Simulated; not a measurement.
# K2PtO2: one candidate structure, part 2 of 2

Aim: relax K2PtO2 from this start, ThCr2Si2 type (I4/mmm, No. 139), and see where it ends.

DFT PBE, scalar-relativistic, plane waves, PAW. The steps go on from the part before.

## Step 4: The relaxation

Contents of input.yaml:

```yaml
crystal:
  lattice:
    - [-2.3992935906, 2.3992935906, 4.4394186192]
    - [2.3992935906, -2.3992935906, 4.4394186192]
    - [2.3992935906, 2.3992935906, -4.4394186192]
  atoms:
    - { symbol: K, position: [0.6564547379, 0.6564547379, 0.0] }
    - { symbol: K, position: [0.3435452621, 0.3435452621, 0.0] }
    - { symbol: Pt, position: [0.0, 0.0, 0.0], spin: 0.85 }
    - { symbol: O, position: [0.25, 0.75, 0.5], spin: 0.79 }
    - { symbol: O, position: [0.75, 0.25, 0.5], spin: 0.79 }
basis:
  ecutwfc: 420
kpoints:
  mp_grid: { grid: [12, 12, 12] }
hamiltonian:
  xc: pbe
scf:
  occupations: { method: gaussian, width: 0.1 }
output:
  forces: true
  stress: true
  eigenvalues: true
  populations: true
magnetization:
  spin_polarized: true
relax:
  adjacent_minimum: "off"
  f_tol: 0.01
  max_steps: 80
  cell: { stress_tol: 0.05 }
```

Run with:

```console
$ dft run input.yaml --threads 1 --pin off --max-ram 2560MiB --backend cpu --events-out ev --progress --plain --runs-dir out
```

Output, cut to the lines that bear on the results:

```text
Warning: RAYON_NUM_THREADS=1 ignored (pool sized by the plan → 1); use --threads N
[...]
Pseudopotentials: kind: paw
Pseudopotential: K, paw, valence charge 9, recommended cutoff 420 eV (normal), K.paw
Pseudopotential: Pt, paw, valence charge 18, recommended cutoff 420 eV (normal), Pt.paw
Pseudopotential: O, paw, valence charge 6, recommended cutoff 420 eV (normal), O.paw
Functional definition: PBE
[...]
Crystal: 5 atoms, lattice volume = 102.224 Å³
Basis set: ecut = 420 eV, 1987 PW (Γ), exchange–correlation on 80×80×80 points (8 copies of the dense FFT grid, shifted against one another)
Bands: 31, of which v1, the nominal top of the filled ones, is band 24 counted from 1 (23 counted from 0)
Symmetry: 16 space group operations
Space group: I4/mmm (ITA 139), of the structure as read, at distance tolerance 4.7e-5 Å
[...]
  F+E_penalty+E_count = -16726.52889548 eV   max|allowed force component| = 2.453e-3 eV/Å   (the final SCF, on the basis selected at the relaxed cell)
  cell:  # Å, volume = 102.5970 Å³
    - [-2.4025759003398997, 2.4025759003398997, 4.443452302395924]
    - [2.4025759003398997, -2.4025759003398997, 4.443452302395924]
    - [2.4025759003398997, 2.4025759003398997, -4.443452302395924]
  atoms:
    - { symbol: K, position: [0.656374778735708, 0.656374778735708, 6.271149037147447e-38] }
    - { symbol: K, position: [0.34362522126429185, 0.34362522126429185, -1.8186332207727657e-36] }
    - { symbol: Pt, position: [-3.76268942228848e-36, -5.894880094918619e-36, -9.6575695172071e-36] }
    - { symbol: O, position: [0.24999999999999997, 0.75, 0.5] }
    - { symbol: O, position: [0.75, 0.24999999999999997, 0.5] }
--- Löwdin populations: 5 sites ---
  site symbol       q [e]    m [muB]
     0      K      8.2249    -0.0151
     1      K      8.2249    -0.0151
     2     Pt     17.8408     0.6942
     3      O      6.7359     0.7758
     4      O      6.7359     0.7758
  spilling = 0.004947 (of n_electrons = 48.000000)
```

Wall time 5.3 min (1 thread of Arm Neoverse V1, shared host); peak memory 0.93 GiB.

Step by step:

```csv
step,E - E(step 1) (eV/cell),largest force component (eV/Å),pressure (GPa),volume (Å³)
1,0.0000,0.0160,0.14,102.22
2,0.0004,0.0144,0.00,102.57
3,0.0004,0.0024,0.01,102.60
4,-0.0002,0.0025,0.02,102.60
```

Step 1 is the start. Step 4 repeats the geometry before it on a plane-wave basis chosen anew for that cell, so its energy need not be comparable with the rows above.

Lengths and angles in the start's conventional setting:

|  | before | after | change |
| --- | --- | --- | --- |
| a (Å) | 4.799 | 4.805 | +0.1 % |
| b (Å) | 4.799 | 4.805 | +0.1 % |
| c (Å) | 8.879 | 8.887 | +0.1 % |
| volume (Å³/atom) | 20.44 | 20.52 | +0.4 % |
| shortest distance (Å) | 2.539 | 2.543 | +0.1 % |
| space group (0.01 Å) | I4/mmm | I4/mmm | same |

Forces and stress were held to the start's 16 operations: a distortion of lower symmetry was not tested.

Per atom:

```csv
atom,moment in the atom's sphere (μB),Löwdin electrons
K1,0.00,8.22
K2,0.00,8.22
Pt3,0.78,17.84
O4,0.73,6.74
O5,0.73,6.74
```

The Löwdin counts miss 0.24 of the 48 electrons, which the atomic orbitals do not span, so they are no charges.

## Step 5: Variant: dispersion d3bjatm, accuracy low, ecutwfc left out

Contents of input.yaml:

```yaml
crystal:
  lattice:
    - [-2.4025759003, 2.4025759003, 4.4434523024]
    - [2.4025759003, -2.4025759003, 4.4434523024]
    - [2.4025759003, 2.4025759003, -4.4434523024]
  atoms:
    - { symbol: K, position: [0.6563747787, 0.6563747787, 0.0] }
    - { symbol: K, position: [0.3436252213, 0.3436252213, 0.0] }
    - { symbol: Pt, position: [0.0, 0.0, 0.0], spin: 0.85 }
    - { symbol: O, position: [0.25, 0.75, 0.5], spin: 0.79 }
    - { symbol: O, position: [0.75, 0.25, 0.5], spin: 0.79 }
kpoints:
  mp_grid: { grid: [12, 12, 12] }
hamiltonian:
  xc: pbe
  dispersion: d3bjatm
scf:
  occupations: { method: gaussian, width: 0.1 }
output:
  forces: true
  eigenvalues: true
  stress: true
magnetization:
  spin_polarized: true
accuracy: low
```

Run with:

```console
$ dft run input.yaml --threads 1 --pin off --max-ram 2560MiB --backend cpu --events-out ev --progress --plain --runs-dir out
```

Output:

```text
Warning: RAYON_NUM_THREADS=1 ignored (pool sized by the plan → 1); use --threads N
[... 10 set-up lines as earlier in the session ...]
Crystal: 5 atoms, lattice volume = 102.597 Å³
Basis set: ecut = 420 eV, 2003 PW (Γ), exchange–correlation on 80×80×80 points (8 copies of the dense FFT grid, shifted against one another)
Bands: 31, of which v1, the nominal top of the filled ones, is band 24 counted from 1 (23 counted from 0)
[... 2 set-up lines as earlier in the session ...]
Magnetic group: BNS 139.531 (UNI 1191), of the structure as read, at distance tolerance 4.7e-5 Å
k-points: 163 of 1728
[... 7 set-up lines as earlier in the session ...]
Initial density: superposition of atomic densities (chi_scale 0.1, normalization cell, long waves kept (reshape's long-wave potential 0.01 eV rms))
Starting moments: Σ|m| = 2.43 μB on 3 of 5 sites
[... 2 set-up lines as earlier in the session ...]
SCF iter   1: F=—  HF=-16730.756557 eV  |F-HF|=—  |Δ(HF+E_count)|=         —  Δρ=5.45e-2 (↑4.45e-2 ↓5.45e-2)  dr2=1.07e1  dr2_m=6.44e-2  M=2.413 μB ∫|m|=2.548 μB  β_m=0.30  ethr=3.10e-3  ⟨swp⟩=7.6  Hψ=46732  notcnv=0
Mixer restart at iter 1: flushing history
preconditioner: auto → Kerker (q_TF=auto, 2.404 Å⁻¹)  [metal: Δε(μ)=0.001 eV  Ē_g=11.191 eV  σ=0.100 eV  W_gap=0.01  n_scr=22 (ndim 8)  ℏωp=22.0 eV  f_vac=0.000  D(μ)=3.38/eV (n_scr^D=22)]
spin=Collinear: Kerker preconditioning applied to the charge; magnetization (m = ρ↑ − ρ↓) channel mixes plain (no charge-response kernel on spin).
SCF iter   2: F=—  HF=-16728.347966 eV  |F-HF|=—  |Δ(HF+E_count)|=    2.41e0  Δρ=2.90e-2 (↑2.08e-2 ↓2.90e-2)  dr2=3.44e0  dr2_m=4.15e-2  M=2.359 μB ∫|m|=2.525 μB  β_m=0.45  ethr=3.10e-3  ⟨swp⟩=2.3  Hψ=20462  notcnv=0  defer=499
SCF iter   3: F=—  HF=-16727.231228 eV  |F-HF|=—  |Δ(HF+E_count)|=    1.12e0  Δρ=1.45e-2 (↑9.01e-3 ↓1.45e-2)  dr2=8.87e-1  dr2_m=2.70e-2  M=2.210 μB ∫|m|=2.419 μB  β_m=0.73  ethr=3.10e-3  ⟨swp⟩=3.1  Hψ=18735  notcnv=0  defer=499
SCF iter   4: F=—  HF=-16727.640279 eV  |F-HF|=—  |Δ(HF+E_count)|=   4.09e-1  Δρ=6.07e-3 (↑5.00e-3 ↓6.07e-3)  dr2=3.50e-1  dr2_m=3.32e-3  M=2.180 μB ∫|m|=2.386 μB  β_m=0.86  ethr=1.85e-3  ⟨swp⟩=3.1  Hψ=18977  notcnv=0  defer=559
SCF iter   5: F=—  HF=-16727.563794 eV  |F-HF|=—  |Δ(HF+E_count)|=   7.65e-2  Δρ=4.17e-3 (↑2.34e-3 ↓4.17e-3)  dr2=4.65e-2  dr2_m=4.73e-3  M=2.195 μB ∫|m|=2.412 μB  β_m=0.93  ethr=7.29e-4  ⟨swp⟩=2.4  Hψ=13940  notcnv=0  defer=562
SCF iter   6: F=—  HF=-16727.575544 eV  |F-HF|=—  |Δ(HF+E_count)|=   1.17e-2  Δρ=4.42e-3 (↑8.14e-4 ↓4.42e-3)  dr2=3.09e-2  dr2_m=5.32e-3  M=2.191 μB ∫|m|=2.428 μB  β_m=0.97  ethr=9.69e-5  ⟨swp⟩=2.4  Hψ=16150  notcnv=0  defer=561
SCF iter   7: F=—  HF=-16727.576041 eV  |F-HF|=—  |Δ(HF+E_count)|=   4.97e-4  Δρ=8.66e-4 (↑6.69e-4 ↓8.66e-4)  dr2=2.84e-3  dr2_m=7.26e-5  M=2.171 μB ∫|m|=2.419 μB  β_m=0.98  ethr=6.44e-5  ⟨swp⟩=2.0  Hψ=14849  notcnv=0  defer=563
SCF iter   8: F=—  HF=-16727.577311 eV  |F-HF|=—  |Δ(HF+E_count)|=   1.27e-3  Δρ=4.80e-4 (↑2.15e-4 ↓4.80e-4)  dr2=5.85e-4  dr2_m=3.39e-5  M=2.172 μB ∫|m|=2.420 μB  β_m=0.99  ethr=5.91e-6  ⟨swp⟩=2.1  Hψ=13579  notcnv=0  defer=563
SCF iter   9: F=—  HF=-16727.577438 eV  |F-HF|=—  |Δ(HF+E_count)|=   1.27e-4  Δρ=1.23e-4 (↑5.91e-5 ↓1.23e-4)  dr2=3.47e-5  dr2_m=2.53e-6  M=2.175 μB ∫|m|=2.422 μB  β_m=1.00  ethr=1.22e-6  ⟨swp⟩=2.0  Hψ=16060  notcnv=0  defer=563
SCF iter  10: F=—  HF=-16727.577446 eV  |F-HF|=—  |Δ(HF+E_count)|=   8.13e-6  Δρ=3.03e-5 (↑1.57e-5 ↓3.03e-5)  dr2=2.55e-6  dr2_m=2.14e-7  M=2.175 μB ∫|m|=2.422 μB  β_m=1.00  ethr=7.23e-8  ⟨swp⟩=2.0  Hψ=14899  notcnv=0  defer=563
SCF iter  11: F=—  HF=-16727.577447 eV  |F-HF|=—  |Δ(HF+E_count)|=   1.65e-6  Δρ=1.69e-5 (↑4.11e-6 ↓1.69e-5)  dr2=6.71e-7  dr2_m=4.89e-8  M=2.175 μB ∫|m|=2.421 μB  β_m=1.00  ethr=5.31e-9  ⟨swp⟩=2.0  Hψ=13509  notcnv=0  defer=563
SCF iter  12: F=—  HF=-16727.577448 eV  |F-HF|=—  |Δ(HF+E_count)|=   1.32e-7  Δρ=6.86e-6 (↑1.65e-6 ↓6.86e-6)  dr2=1.25e-7  dr2_m=8.95e-9  M=2.175 μB ∫|m|=2.421 μB  β_m=1.00  ethr=1.40e-9  ⟨swp⟩=2.0  Hψ=12534  notcnv=0  defer=563
SCF iter  13: F=—  HF=-16727.577448 eV  |F-HF|=—  |Δ(HF+E_count)|=   1.06e-8  Δρ=7.30e-7 (↑5.85e-7 ↓7.30e-7)  dr2=3.57e-9  dr2_m=1.10e-10  M=2.175 μB ∫|m|=2.422 μB  β_m=1.00  ethr=2.61e-10  ⟨swp⟩=2.1  Hψ=13244  notcnv=0  defer=563
SCF iter  14: F=-16727.577448 eV  HF=-16727.577448 eV  |F-HF|=6.62e-10  |Δ(HF+E_count)|=  6.95e-10  Δρ=6.82e-7 (↑2.76e-7 ↓6.82e-7)  dr2=1.20e-9  dr2_m=1.07e-10  M=2.175 μB ∫|m|=2.422 μB  ethr=7.44e-12  ⟨swp⟩=8.3  Hψ=40136  notcnv=0
SCF 1 converged in 14 iterations: F = -16727.577448 eV  dr2 = 1.20e-9
SCF converged after 14 iterations
Magnetization: 2.1746 μB (25.0873 up, 22.9127 down)
Absolute magnetization: 2.4228 μB (∫|ρ↑−ρ↓|, with the PAW one-centre terms)
Spin contamination: 0.0449 ħ² per cell (⟨S²⟩ above its minimum at these occupations)
Per-site moments (μB) at R_I (Å): [(0.0018215473979548134, 1.0488098547133051), (0.0018215473979548969, 1.0488098547133053), (0.7750111683111491, 1.2596778816172602), (0.7287903434475651, 1.0488098547133051), (0.7287903434475651, 1.0488098547133051)]
Free energy (F): -16727.577448 eV
Harris-Foulkes:  -16727.577448 eV  (|F-HF|=6.62e-10)
Internal energy: -16727.559121 eV  (E = F + TS)
E sigma→0 (E₀):  -16727.568284 eV
Entropy (-TS):   -0.018327 eV (-3.665 meV/atom)
Fermi energy:    5.309398 eV
--- Per-component energies (eV) ---
  E_band       = -578.134064
  E_kinetic    = 1489.726394
  E_local      = -4203.803011  (includes V_loc(G=0)·N_el)
  E_nonlocal   = 327.942695
  E_hartree    = 1518.912718
  E_xc         = -673.971734
  E_vxc        = -812.782473  (∫ρ·V_xc dr)
  E_paw        = -11333.394152  (= ΣΔE_a)
  E_vpaw       = -417.048959  (= ΣTr[D̂ρ^β])
  E_aug_tail   = 0.004792  (compensation charges beyond the density's cutoff)
  E_ewald      = -3851.928272
  E_disp       = -1.048552  (pairwise vdW)
  E_smearing   = -0.018327  (= −TS)
  E_closure    = 0.000000  (closes the sum)
  Σ components = -16727.577448   (vs F -16727.577448, Δ=0.00e0)
--- Forces (eV/Å), atoms counted from 1 ---
  atom   1  K      0.00000000    -0.00000000    -0.00782633
  atom   2  K      0.00000000    -0.00000000     0.00782633
  atom   3  Pt     0.00000000     0.00000000     0.00000000
  atom   4  O      0.00000000     0.00000000     0.00000000
  atom   5  O      0.00000000    -0.00000000     0.00000000
  max |Σ_I F_I| component: 6.51e-18 eV/Å
--- Stress (GPa, compression-positive) ---
       -1.497949       0.000000       0.000000
        0.000000      -1.497949       0.000000
        0.000000       0.000000      -1.608156
  P = ⅓ Tr σ = -1.5347 GPa (-15.347 kbar)
--- Band table (eV; the first three rows and the last of 326) ---
  k-point 0 ↑: bands = ["-91.3071", "-45.7396", "-45.6057", "-45.6057", "-22.8029", "-22.4901", "-11.0237", "-10.8408", "-6.9477", "-6.2255", "-6.2255", "-6.1725", "-6.1725", "-5.7451", "3.0259", "3.3125", "3.3125", "3.4505", "4.1361", "4.2436", "4.2436", "4.2688", "4.3783", "4.6972", "4.6972", "4.7802", "10.9576", "10.9576", "12.0540", "13.3486", "14.7019"]
  k-point 1 ↑: bands = ["-91.3071", "-45.7396", "-45.6057", "-45.6057", "-22.8002", "-22.4917", "-11.0332", "-10.8631", "-6.9585", "-6.2109", "-6.1870", "-6.1713", "-6.1521", "-5.7432", "3.0504", "3.1937", "3.3382", "3.5732", "3.9063", "4.1648", "4.2024", "4.2753", "4.6749", "4.6845", "4.7038", "4.7868", "10.7880", "10.8805", "12.0433", "13.4959", "14.6789"]
  k-point 2 ↑: bands = ["-91.3071", "-45.7396", "-45.6058", "-45.6058", "-22.7927", "-22.4962", "-11.0591", "-10.9224", "-6.9859", "-6.1693", "-6.1682", "-6.0978", "-6.0833", "-5.7399", "3.0625", "3.1216", "3.4135", "3.5575", "3.7064", "4.1041", "4.1803", "4.2843", "4.6101", "4.6582", "4.7845", "5.0893", "10.4408", "10.6832", "12.0039", "13.6812", "14.1903"]
  k-point 162 ↓: bands = ["-90.8876", "-45.1863", "-45.1021", "-45.1021", "-22.7382", "-22.5523", "-9.8499", "-9.6685", "-7.0543", "-6.4125", "-6.4125", "-5.9454", "-5.9454", "-5.6565", "2.9443", "4.3291", "4.4254", "4.4254", "4.5596", "4.6087", "4.6771", "4.6771", "4.9279", "5.6746", "5.6746", "7.1456", "10.8042", "11.8316", "11.8316", "13.1999", "13.5744"]
```

Run time: 97 s. Hardware: 1 thread of Arm Neoverse V1, shared host; peak memory 0.89 GiB.

| run | ending | energy change | pressure (GPa) | gap (eV) | abs. moment (μB) | force (eV/Å) | cycles | time |
| --- | --- | --- | --- | --- | --- | --- | --- | --- |
| step 4 | converged | 0 | 0.0 | 0.00 | 2.42 | 0.00 | - | 5.3 min |
| variant | converged | -209.7 meV/atom (offset of the dispersion model) | -1.5 | 0.00 | 2.42 | 0.01 | 14 | 97 s |

Changing the dispersion term and accuracy level moves the energy by -209.7 meV/atom, and the pressure goes from 0.0 to -1.5 GPa.

## Step 6: Results

The summary covers parts 1 to 2. Changes of volume or cell count from the first structure of part 1.

Formation energies count from the elements, computed with the same settings in runs not shown here.

| quantity | value |
| --- | --- |
| cell (conventional) | a = 4.805 Å, b = 4.805 Å, c = 8.887 Å, α = 90.00°, β = 90.00°, γ = 90.00° |
| space group | I4/mmm (No. 139) |
| volume | 20.52 Å³/atom |
| gap on the mesh | none (metal) |
| formation energy from the elements | +0.401 eV/atom |
| largest moment | 0.78 μB |

**Reading.** The space group stayed I4/mmm, and from the first guess the volume went from 20.30 to 20.52 Å³/atom. The formation energy of +0.40 eV/atom is positive, so the elements lie lower than this structure; another structure of the compound can lie lower. Spin-orbit coupling is left out for Pt.
